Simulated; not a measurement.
CH7FGeSi, SMILES [CH3][GeH]([F])[SiH3], vertical energies of changing the electron count

Computed with the DFT code, driven from Python.

The cells in order, each with its output:

```python
import dft as az
```

```python
BASIS = "cc-pVDZ"
XC = "PBE"
```

```python
def total_energy(molecule, charge=0, unpaired=0):
    calc = molecule.calculation().basis(gaussian=BASIS).functional(XC)
    if charge:
        calc = calc.charge(charge)
    if unpaired:
        calc = calc.spin("collinear", total=unpaired)
    report = calc.run(threads=1, pin="off").report
    if report["published_state_doubts"]:
        print("  doubts:", report["published_state_doubts"])
    return report["free_energy_ev"]
```

```python
ch7fgesi = (
    az.Crystal.molecule()
    .atom("C", (-0.9679, 1.3136, -0.3785))
    .atom("Ge", (0.657, 0.3728, -0.4098))
    .atom("F", (1.8635, 1.311, 0.4045))
    .atom("Si", (0.4425, -1.6364, 0.6694))
    .atom("H", (-1.3252, 1.5307, 0.6417))
    .atom("H", (-1.7968, 0.7822, -0.9125))
    .atom("H", (-0.8542, 2.3323, -0.9041))
    .atom("H", (1.1337, 0.1387, -1.8815))
    .atom("H", (-0.0435, -1.3838, 2.1038))
    .atom("H", (1.6363, -2.394, 0.6862))
    .atom("H", (-0.68, -2.424, 0.0014))
)
```

```python
# delta-SCF style differences, no relaxation
parent = total_energy(ch7fgesi, 0, 0)
cation = total_energy(ch7fgesi, 1, 1)
print(f"E(N)   = {parent:.5f} eV")
print(f"E(N-1) = {cation:.5f} eV  (1 unpaired)")
print(f"vertical ionisation energy {cation - parent:.3f} eV")
```

    E(N)   = -68246.53179 eV
    E(N-1) = -68236.80849 eV  (1 unpaired)
    vertical ionisation energy 9.723 eV

At this unrelaxed geometry removing an electron costs 9.72 eV.

Total energies depend on the basis set; only differences at equal settings carry meaning. The geometry is a force-field or estimated start, not a minimum of this method, and the basis set is short of its limit. All parts are taken at fixed geometry, without zero-point energy. At an unrelaxed start these energies can be a whole eV from those at the minimum, and a small affinity can change sign. Finished in 10 s on 1 thread of Intel(R) Xeon(R) Platinum 8488C (Sapphire Rapids) (shared host), peak memory 0.28 GiB.
